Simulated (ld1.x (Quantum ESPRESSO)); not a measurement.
# A TM potential for lead, from input to tests

Do these settings give a usable potential? It is generated, then checked for transferability, scattering, ghosts and hardness.

Program: ld1.x (Quantum ESPRESSO) 7.5. Reference atom: PBEsol, scalar-relativistic, spherical and spin-unpolarised. All values are calculated.

## Step 1: The design

The settings as typed:

```
element                 : lead (Pb, Z = 82)
type                    : norm-conserving Troullier–Martins (Kleinman–Bylander form)
frozen core             : [Xe] 4f14
valence charge          : 14
reference configuration : 5d10 6s2 6p2
partial waves           : 6s (bound): rc 1.55 bohr; 6p (bound): rc 2.25 bohr; 5f channel at 0.45 Ry: rc 2.25 bohr; 5d (bound): rc 1.60 bohr
local potential         : the d channel
core correction         : not asked for
```

## Step 2: Generating the potential

Input file Pb.in:

```
 &input
   title='Pb', zed=82., rel=1, dft='PBESOL', iswitch=3,
   config='[Xe] 4f14 5d10 5f-2 6s2 6p2',
   nld=4, rlderiv=2.45, eminld=-4.0, emaxld=5.0, deld=0.02
 /
 &inputp
   pseudotype=2, tm=.true., lloc=2,
   nlcc=.false.,
   file_pseudopw='Pb.UPF', file_wfcaegen='ae.wfc', file_wfcncgen='nc.wfc', file_beta='beta', file_chi='chi'
 /
4
6S  1  0   2.00   0.00  1.55  1.55  0.0
6P  2  1   2.00   0.00  2.25  2.25  0.0
5F  4  3  -2.00   0.45  2.25  2.25  0.0
5D  3  2  10.00   0.00  1.60  1.60  0.0
 &test
   configts(1)='5d10 6s2 6p2'
 /
```

The run is started by

```console
$ ld1.x < Pb.in > Pb.out
```

Output in Pb.out (without the banner and most projector matrices):

```text
     Program LD1 v.7.5
     --------------------------- All-electron run ----------------------------

     Pb
     scalar relativistic calculation

     atomic number is 82.00
     dft =PBESOL   lsd =0 sic =0 latt =0  beta=0.20 tr2=1.0E-14
     Exchange-correlation= PBESOL
                           (   1   4  10   8   0   0   0)
     mesh =1281 r(mesh) =  98.81810 a.u. xmin = -7.00 dx = 0.01250
     1 Ry =  13.60569312 eV, c = 137.03599908

     n l     nl                  e(Ry)          e(Ha)          e(eV)
     1 0     1S 1( 2.00)     -6475.8398     -3237.9199    -88108.2894
     2 0     2S 1( 2.00)     -1158.2906      -579.1453    -15759.3463
     2 1     2P 1( 6.00)      -993.4785      -496.7393    -13516.9642
     3 0     3S 1( 2.00)      -278.0358      -139.0179     -3782.8705
     3 1     3P 1( 6.00)      -230.7929      -115.3964     -3140.0971
     4 0     4S 1( 2.00)       -62.9210       -31.4605      -856.0843
     4 1     4P 1( 6.00)       -47.4412       -23.7206      -645.4706
     3 2     3D 1(10.00)      -182.6366       -91.3183     -2484.8977
     5 0     5S 1( 2.00)       -10.5977        -5.2989      -144.1891
     5 1     5P 1( 6.00)        -6.3071        -3.1535       -85.8118
     4 2     4D 1(10.00)       -29.5398       -14.7699      -401.9099
     4 3     4F 1(14.00)        -9.7707        -4.8854      -132.9376
     5 2     5D 1(10.00)        -1.5553        -0.7777       -21.1611
     6 0     6S 1( 2.00)        -0.8890        -0.4445       -12.0953
     6 1     6P 1( 2.00)        -0.2584        -0.1292        -3.5161

     final scf error:  4.7E-15 reached in  25 iterations

     Etot =  -41752.642117 Ry,  -20876.321058 Ha, -568073.635715 eV

     Ekin =   47205.166337 Ry,   23602.583169 Ha,  642259.007003 eV
     Encl = -104274.700598 Ry,  -52137.350299 Ha,-1418729.576833 eV
     Eh   =   16078.524406 Ry,    8039.262203 Ha,  218759.468933 eV
     Exc  =    -761.632261 Ry,    -380.816131 Ha,  -10362.534819 eV

     normalization and overlap integrals

     s(1S/1S) =  1.000000  <r> =   0.0160  <r2> =    0.0004  r(max) =   0.0099
     s(2S/2S) =  1.000000  <r> =   0.0676  <r2> =    0.0054  r(max) =   0.0575
     s(2P/2P) =  1.000000  <r> =   0.0614  <r2> =    0.0046  r(max) =   0.0476
     s(3S/3S) =  1.000000  <r> =   0.1746  <r2> =    0.0349  r(max) =   0.1622
     s(3P/3P) =  1.000000  <r> =   0.1765  <r2> =    0.0361  r(max) =   0.1622
     s(4S/4S) =  1.000000  <r> =   0.3843  <r2> =    0.1666  r(max) =   0.3609
     s(4P/4P) =  1.000000  <r> =   0.4101  <r2> =    0.1911  r(max) =   0.3842
     s(3D/3D) =  1.000000  <r> =   0.1600  <r2> =    0.0299  r(max) =   0.1311
     s(5S/5S) =  1.000000  <r> =   0.8531  <r2> =    0.8155  r(max) =   0.7932
     s(5P/5P) =  1.000000  <r> =   0.9769  <r2> =    1.0767  r(max) =   0.8766
     s(4D/4D) =  1.000000  <r> =   0.4311  <r2> =    0.2145  r(max) =   0.3890
     s(4F/4F) =  1.000000  <r> =   0.4539  <r2> =    0.2467  r(max) =   0.3476
     s(5D/5D) =  1.000000  <r> =   1.3058  <r2> =    1.9891  r(max) =   1.0707
     s(6S/6S) =  1.000000  <r> =   2.3081  <r2> =    6.0559  r(max) =   1.9509
     s(6P/6P) =  1.000000  <r> =   3.3518  <r2> =   13.1304  r(max) =   2.6334

     ------------------------ End of All-electron run ------------------------

     --------------------- Generating NC pseudopotential ---------------------

      Generating local pot.: lloc=2, matching radius rcloc =   1.6000

      Wfc   6S  rcut= 1.558  Using Troullier-Martins method

      Wfc   6P  rcut= 2.267  Using Troullier-Martins method

      Wfc   5F  rcut= 2.267  Using Troullier-Martins method

     ------------------- End of pseudopotential generation -------------------

     [... the all-electron block is printed once more ...]


     Computing logarithmic derivative in   2.45850
     Message from routine run_pseudo:
     Warning: convergence not achieved
     Computing logarithmic derivative in   2.45850
     Computing the partial wave expansion
     R is outside the sphere for l=    0 j= 0.00
     R is outside the sphere for l=    1 j= 0.00
       no projector for channel:   2
     R is outside the sphere for l=    3 j= 0.00

     ---------------------- Testing the pseudopotential ----------------------

     Pb
     scalar relativistic calculation

     atomic number is 82.00   valence charge is 14.00
     dft =PBESOL   lsd =0 sic =0 latt =0  beta=0.20 tr2=1.0E-14
     mesh =1281 r(mesh) =  98.81810 xmin = -7.00 dx = 0.01250

     n l     nl             e AE (Ry)        e PS (Ry)    De AE-PS (Ry)
     3 2     5D   1(10.00)       -1.55531       -1.55533        0.00001
     1 0     6S   1( 2.00)       -0.88899       -0.88898       -0.00001
     2 1     6P   1( 2.00)       -0.25843       -0.25843       -0.00000

     eps = 1.1E-11  iter =201

     Etot =  -41752.642117 Ry,  -20876.321058 Ha, -568073.635715 eV
     Etotps =  -119.769373 Ry,     -59.884686 Ha,   -1629.545329 eV

     Ekin =      71.836260 Ry,      35.918130 Ha,     977.382114 eV
     Encl =    -286.596604 Ry,    -143.298302 Ha,   -3899.345441 eV
     Ehrt =     106.314443 Ry,      53.157222 Ha,    1446.481689 eV
     Ecxc =     -14.315877 Ry,      -7.157939 Ha,    -194.777434 eV
     Epseu=       2.992405 Ry,       1.496202 Ha,      40.713743 eV

     ---------------------- End of pseudopotential test ----------------------
```

Wall time 5.1 s (1 thread of Neoverse-V1, shared host). This counts the later configuration tests of the new file too.

All-electron and pseudo partial waves u(r) = r·R(r), from the program's wave files:

```csv
r (bohr),5d AE,5d PS
0.113,0.3242,0.0056
0.225,-0.2358,0.0422
0.338,-0.4934,0.1308
0.450,-0.2569,0.2721
0.563,0.1456,0.4517
0.675,0.5063,0.6367
0.788,0.7639,0.7984
0.900,0.9123,0.9112
1.013,0.9755,0.9682
1.125,0.9779,0.9734
1.238,0.9410,0.9395
1.350,0.8817,0.8815
1.463,0.8103,0.8103
1.575,0.7354,0.7354
1.688,0.6604,0.6604
1.800,0.5894,0.5894
1.913,0.5226,0.5226
2.025,0.4620,0.4620
2.138,0.4067,0.4067
2.250,0.3575,0.3575
2.363,0.3133,0.3133
2.475,0.2744,0.2744
2.588,0.2398,0.2398
2.700,0.2095,0.2095
2.813,0.1828,0.1828
2.925,0.1595,0.1595
```

## Step 3: Configuration tests

Input file Pb.test.in:

```
 &input
   title='Pb', zed=82., rel=1, dft='PBESOL', iswitch=2,
   config='[Xe] 4f14 5d10 5f-2 6s2 6p2'
 /
 &test
   file_pseudo='Pb.UPF', nconf=8,
   configts(1)='5d10 6s2 6p2',
   configts(2)='5d10 6s2 6p1',
   configts(3)='5d10 6s2 6p0',
   configts(4)='5d10 6s1 6p0',
   configts(5)='5d10 6s2 6p1.5',
   configts(6)='5d9 6s2 6p3',
   configts(7)='5d10 6s1 6p2',
   configts(8)='5d10 6s1 6p3'
 /
```

The run is started by

```console
$ ld1.x < Pb.test.in > Pb.test.out
```

Pb.test.out, the pseudopotential blocks, each with the warnings that came before it:

```text
     Warning: convergence not achieved
     ---------------------- Testing the pseudopotential ----------------------

     Pb
     scalar relativistic calculation

     atomic number is 82.00   valence charge is 14.00
     dft =PBESOL   lsd =0 sic =0 latt =0  beta=0.20 tr2=1.0E-14
     mesh =1281 r(mesh) =  98.81810 xmin = -7.00 dx = 0.01250

     n l     nl             e AE (Ry)        e PS (Ry)    De AE-PS (Ry)
     3 2     5D   1(10.00)       -1.55531       -1.55533        0.00001
     1 0     6S   1( 2.00)       -0.88899       -0.88898       -0.00001
     2 1     6P   1( 2.00)       -0.25843       -0.25843       -0.00000

     eps = 5.4E-11  iter =201

     Etot =  -41752.642117 Ry,  -20876.321058 Ha, -568073.635714 eV
     Etotps =  -119.769373 Ry,     -59.884686 Ha,   -1629.545329 eV

     Ekin =      71.836260 Ry,      35.918130 Ha,     977.382114 eV
     Encl =    -286.596604 Ry,    -143.298302 Ha,   -3899.345441 eV
     Ehrt =     106.314443 Ry,      53.157222 Ha,    1446.481689 eV
     Ecxc =     -14.315877 Ry,      -7.157939 Ha,    -194.777434 eV
     Epseu=       2.992405 Ry,       1.496202 Ha,      40.713743 eV

     ---------------------- End of pseudopotential test ----------------------

     Warning: convergence not achieved
     ---------------------- Testing the pseudopotential ----------------------

     Pb
     [...]
     n l     nl             e AE (Ry)        e PS (Ry)    De AE-PS (Ry)
     3 2     5D   1(10.00)       -2.12137       -2.11974       -0.00163
     1 0     6S   1( 2.00)       -1.41923       -1.41946        0.00024
     2 1     6P   1( 1.00)       -0.72590       -0.72624        0.00034

     eps = 2.4E-11  iter =201

     Etot =  -41752.157179 Ry,  -20876.078590 Ha, -568067.037802 eV
     Etotps =  -119.284058 Ry,     -59.642029 Ha,   -1622.942287 eV
     dEtot_ae =       0.484938 Ry
     dEtot_ps =       0.485315 Ry,   Delta E=      -0.000377 Ry

     [...]
     ---------------------- End of pseudopotential test ----------------------

     Warning: convergence not achieved
     ---------------------- Testing the pseudopotential ----------------------

     Pb
     [...]
     n l     nl             e AE (Ry)        e PS (Ry)    De AE-PS (Ry)
     3 2     5D   1(10.00)       -2.78377       -2.77778       -0.00599  !
     1 0     6S   1( 2.00)       -2.02284       -2.02280       -0.00004
     2 1     6P   1( 0.00)       -1.26054       -1.26101        0.00046

     eps = 1.2E-10  iter =201

     Etot =  -41751.168859 Ry,  -20875.584430 Ha, -568053.591022 eV
     Etotps =  -118.294803 Ry,     -59.147402 Ha,   -1609.482790 eV
     dEtot_ae =       1.473258 Ry
     dEtot_ps =       1.474569 Ry,   Delta E=      -0.001312 Ry

     [...]
     ---------------------- End of pseudopotential test ----------------------

     Warning: convergence not achieved
     Warning: n=2, l=1 expected 0 nodes, found 1
     ---------------------- Testing the pseudopotential ----------------------

     Pb
     [...]
     n l     nl             e AE (Ry)        e PS (Ry)    De AE-PS (Ry)
     3 2     5D   1(10.00)       -3.63577       -3.62860       -0.00717  !
     1 0     6S   1( 1.00)       -2.75912       -2.75728       -0.00184
     2 1     6P   1( 0.00)       -1.91227       -2.12116        0.20889  !

     eps = 8.8E-12  iter =201

     Etot =  -41748.781689 Ry,  -20874.390844 Ha, -568021.111919 eV
     Etotps =  -115.907574 Ry,     -57.953787 Ha,   -1577.002880 eV
     dEtot_ae =       3.860428 Ry
     dEtot_ps =       3.861799 Ry,   Delta E=      -0.001371 Ry

     [...]
     ---------------------- End of pseudopotential test ----------------------

     Warning: convergence not achieved
     ---------------------- Testing the pseudopotential ----------------------

     Pb
     [...]
     n l     nl             e AE (Ry)        e PS (Ry)    De AE-PS (Ry)
     3 2     5D   1(10.00)       -1.82369       -1.82314       -0.00055
     1 0     6S   1( 2.00)       -1.14247       -1.14259        0.00012
     2 1     6P   1( 1.50)       -0.48168       -0.48182        0.00015

     eps = 2.9E-11  iter =201

     Etot =  -41752.458166 Ry,  -20876.229083 Ha, -568071.132937 eV
     Etotps =  -119.585311 Ry,     -59.792656 Ha,   -1627.041049 eV
     dEtot_ae =       0.183951 Ry
     dEtot_ps =       0.184061 Ry,   Delta E=      -0.000110 Ry

     [...]
     ---------------------- End of pseudopotential test ----------------------

     Warning: convergence not achieved
     Warning: n=1, l=0 expected 0 nodes, found 1
     Warning: n=3, l=2 expected 0 nodes, found 1
     ---------------------- Testing the pseudopotential ----------------------

     Pb
     [...]
     n l     nl             e AE (Ry)        e PS (Ry)    De AE-PS (Ry)
     3 2     5D   1( 9.00)       -1.87430       -4.62304        2.74874  !
     1 0     6S   1( 2.00)       -1.03676       -1.43514        0.39839  !
     2 1     6P   1( 3.00)       -0.33567       -0.41310        0.07743  !

     eps = 9.9E-11  iter =201

     Etot =  -41751.224537 Ry,  -20875.612268 Ha, -568054.348554 eV
     Etotps =  -112.515559 Ry,     -56.257780 Ha,   -1530.852173 eV
     dEtot_ae =       1.417580 Ry
     dEtot_ps =       7.253813 Ry,   Delta E=      -5.836233 Ry

     [...]
     ---------------------- End of pseudopotential test ----------------------

     Warning: convergence not achieved
     ---------------------- Testing the pseudopotential ----------------------

     Pb
     [...]
     n l     nl             e AE (Ry)        e PS (Ry)    De AE-PS (Ry)
     3 2     5D   1(10.00)       -2.24812       -2.25216        0.00404
     1 0     6S   1( 1.00)       -1.50430       -1.50494        0.00064
     2 1     6P   1( 2.00)       -0.78957       -0.78973        0.00016

     eps = 1.2E-11  iter =201

     Etot =  -41751.453185 Ry,  -20875.726593 Ha, -568057.459479 eV
     Etotps =  -118.579829 Ry,     -59.289915 Ha,   -1613.360765 eV
     dEtot_ae =       1.188931 Ry
     dEtot_ps =       1.189543 Ry,   Delta E=      -0.000612 Ry

     [...]
     ---------------------- End of pseudopotential test ----------------------

     Warning: convergence not achieved
     ---------------------- Testing the pseudopotential ----------------------

     Pb
     [...]
     n l     nl             e AE (Ry)        e PS (Ry)    De AE-PS (Ry)
     3 2     5D   1(10.00)       -1.68023       -1.68562        0.00539  !
     1 0     6S   1( 1.00)       -0.97064       -0.97117        0.00053
     2 1     6P   1( 3.00)       -0.31208       -0.31211        0.00002

     eps = 7.2E-11  iter =201

     Etot =  -41751.997463 Ry,  -20875.998731 Ha, -568064.864749 eV
     Etotps =  -119.124420 Ry,     -59.562210 Ha,   -1620.770302 eV
     dEtot_ae =       0.644654 Ry
     dEtot_ps =       0.644953 Ry,   Delta E=      -0.000299 Ry

     [...]
     ---------------------- End of pseudopotential test ----------------------
```

1 test gave no usable energy difference (5d9 6s2 6p3).

Energies count from the reference configuration 5d10 6s2 6p2; the error is all-electron less pseudo. A star marks tests that logged a warning.

```csv
valence configuration,charge,ΔE all-electron (eV),error AE − PS (meV)
5d10 6s2 6p1 *,+1,6.598,-5.1
5d10 6s2 6p0 *,+2,20.045,-18
5d10 6s1 6p0 *,+3,52.524,-19
5d10 6s2 6p1.5 *,+0.5,2.503,-1.5
5d10 6s1 6p2 *,+1,16.176,-8.3
5d10 6s1 6p3 *,0,8.771,-4.1
```

## Step 4: Logarithmic derivatives

Taken from the files of the generation run. The phase is arctan(r·u′/u) with u = r·R, unwrapped, with energies in Ry. A pole is an energy at which the radial function vanishes at the test radius. The pseudo phase is shifted by a multiple of π to meet the all-electron one at the reference energy. Levels narrower than the energy grid can be missing from the poles. The last column is the largest difference on the grid between −1 and +1 Ry.

| channel | radius (bohr) | reference (Ry) | poles AE | poles PS | window around the reference with phases within 0.05 rad (Ry) | largest difference near zero (rad) |
| --- | --- | --- | --- | --- | --- | --- |
| s | 2.46 | -0.89 | 0.91 | 0.92 | below 4.1 | 0.001 |
| p | 2.46 | -0.26 | 2.88 | -1.72, 2.85 | above -1.5 | 0.007 |
| d | 2.46 | -1.56 | -1.33 | -1.33 | the whole range | 0.003 |
| f | 2.46 | 0.45 | 3.34 | 3.40 | the whole range | 0.000 |

Phases (rad) along the scan:

```csv
E (Ry),p AE,p PS,s AE,s PS
-4.00,1.344,4.477,1.309,1.312
-3.52,1.324,4.456,1.277,1.280
-3.04,1.299,4.429,1.231,1.233
-2.56,1.265,4.390,1.157,1.159
-2.08,1.218,4.323,1.016,1.018
-1.60,1.144,1.215,0.669,0.671
-1.12,1.017,1.029,-0.299,-0.299
-0.64,0.751,0.754,-1.093,-1.092
-0.16,0.107,0.107,-1.363,-1.363
0.32,-0.755,-0.750,-1.486,-1.485
0.80,-1.170,-1.165,-1.558,-1.557
1.28,-1.351,-1.347,-1.609,-1.609
1.76,-1.449,-1.447,-1.651,-1.652
2.24,-1.512,-1.512,-1.691,-1.693
2.72,-1.558,-1.559,-1.733,-1.737
3.20,-1.595,-1.599,-1.782,-1.792
3.68,-1.628,-1.635,-1.848,-1.871
4.16,-1.660,-1.672,-1.948,-2.007
4.64,-1.693,-1.715,-2.129,-2.314
```

## Step 5: Cutoff and ghost test in a Bessel basis

This step uses the generator's waves and projectors in a separate script. Basis: spherical Bessel functions vanishing at 20 bohr, q² up to the cutoff; potential fixed at the reference.

All-electron valence levels (Ry): 6s -0.8890, 6p -0.2584, 5d -1.5553. The lowest levels of each channel (Ry) by cutoff; the last column sums, over occupied levels, occupation times the distance from the level at 400 Ry. A positive value at high cutoff is not a bound level.

```csv
cutoff (Ry),s #1,s #2,p #1,p #2,f #1,d #1,Σ f·Δε (mRy)
8,-0.9370,-0.0366,-0.2551,0.0243,0.1039,-0.1979,13677.1
15,-2.3499,-0.6298,-0.2587,0.0242,0.1039,-0.7573,8499.0
25,-4.9636,-0.8621,-1.1808,-0.2584,0.1039,-1.3158,2449.1
40,-5.5236,-0.8840,-1.6966,-0.2584,0.1039,-1.5398,165.3
55,-5.5283,-0.8867,-1.7337,-0.2584,0.1039,-1.5549,8.9
80,-5.5323,-0.8876,-1.7349,-0.2584,0.1039,-1.5552,4.0
110,-5.5332,-0.8885,-1.7354,-0.2584,0.1039,-1.5553,1.0
120,-5.5332,-0.8885,-1.7354,-0.2584,0.1039,-1.5553,0.9
160,-5.5342,-0.8889,-1.7355,-0.2584,0.1039,-1.5553,0.2
400,-5.5345,-0.8890,-1.7355,-0.2584,0.1039,-1.5553,0.0
```

The sum stays within 10 mRy from 55 Ry and within 1 mRy from 120 Ry. The sum leaves out empty levels, which can need more. Ghost test: ghost states, bound below the all-electron valence or empty levels of the same l: s at -75.3 eV, p at -23.6 eV.

## Step 6: Results

```
                                                quantity                                                                        value
               cutoffs for 10 and 1 mRy, occupied levels                                                             55 Ry and 120 Ry
                                            bound ghosts                                               s at -75.30 eV, p at -23.61 eV
                            largest test error (AE − PS)  -19 meV, for 5d10 6s1 6p0 (one of 8 tests with a warning) (1 test unsolved)
largest phase difference near zero energy, channels read                                                                    0.007 rad
```

In words: A bound ghost (s, p) makes it unfit for use: electrons can fall into a state that the atom doesn't have. The worst unpolarised test, 5d10 6s1 6p0, is off by 19 meV on 52.5 eV; by total energies transferability rates as good where solved. Atomic tests can pass in spite of a ghost, since they solve only for the levels asked. Of the tests 1 gave no usable energy difference, which is a warning in itself. It counts as of middling hardness, with 55 Ry needed at the looser tolerance. The slowest occupied level is 6s: taken alone it needs 90 Ry to come within 1 mRy, against 55 Ry for 5d. Near zero energy the phases of the channels with partial waves agree within 0.007 rad. The pseudo curves have a pole with no partner nearby in the atom's: p at -1.72 Ry.
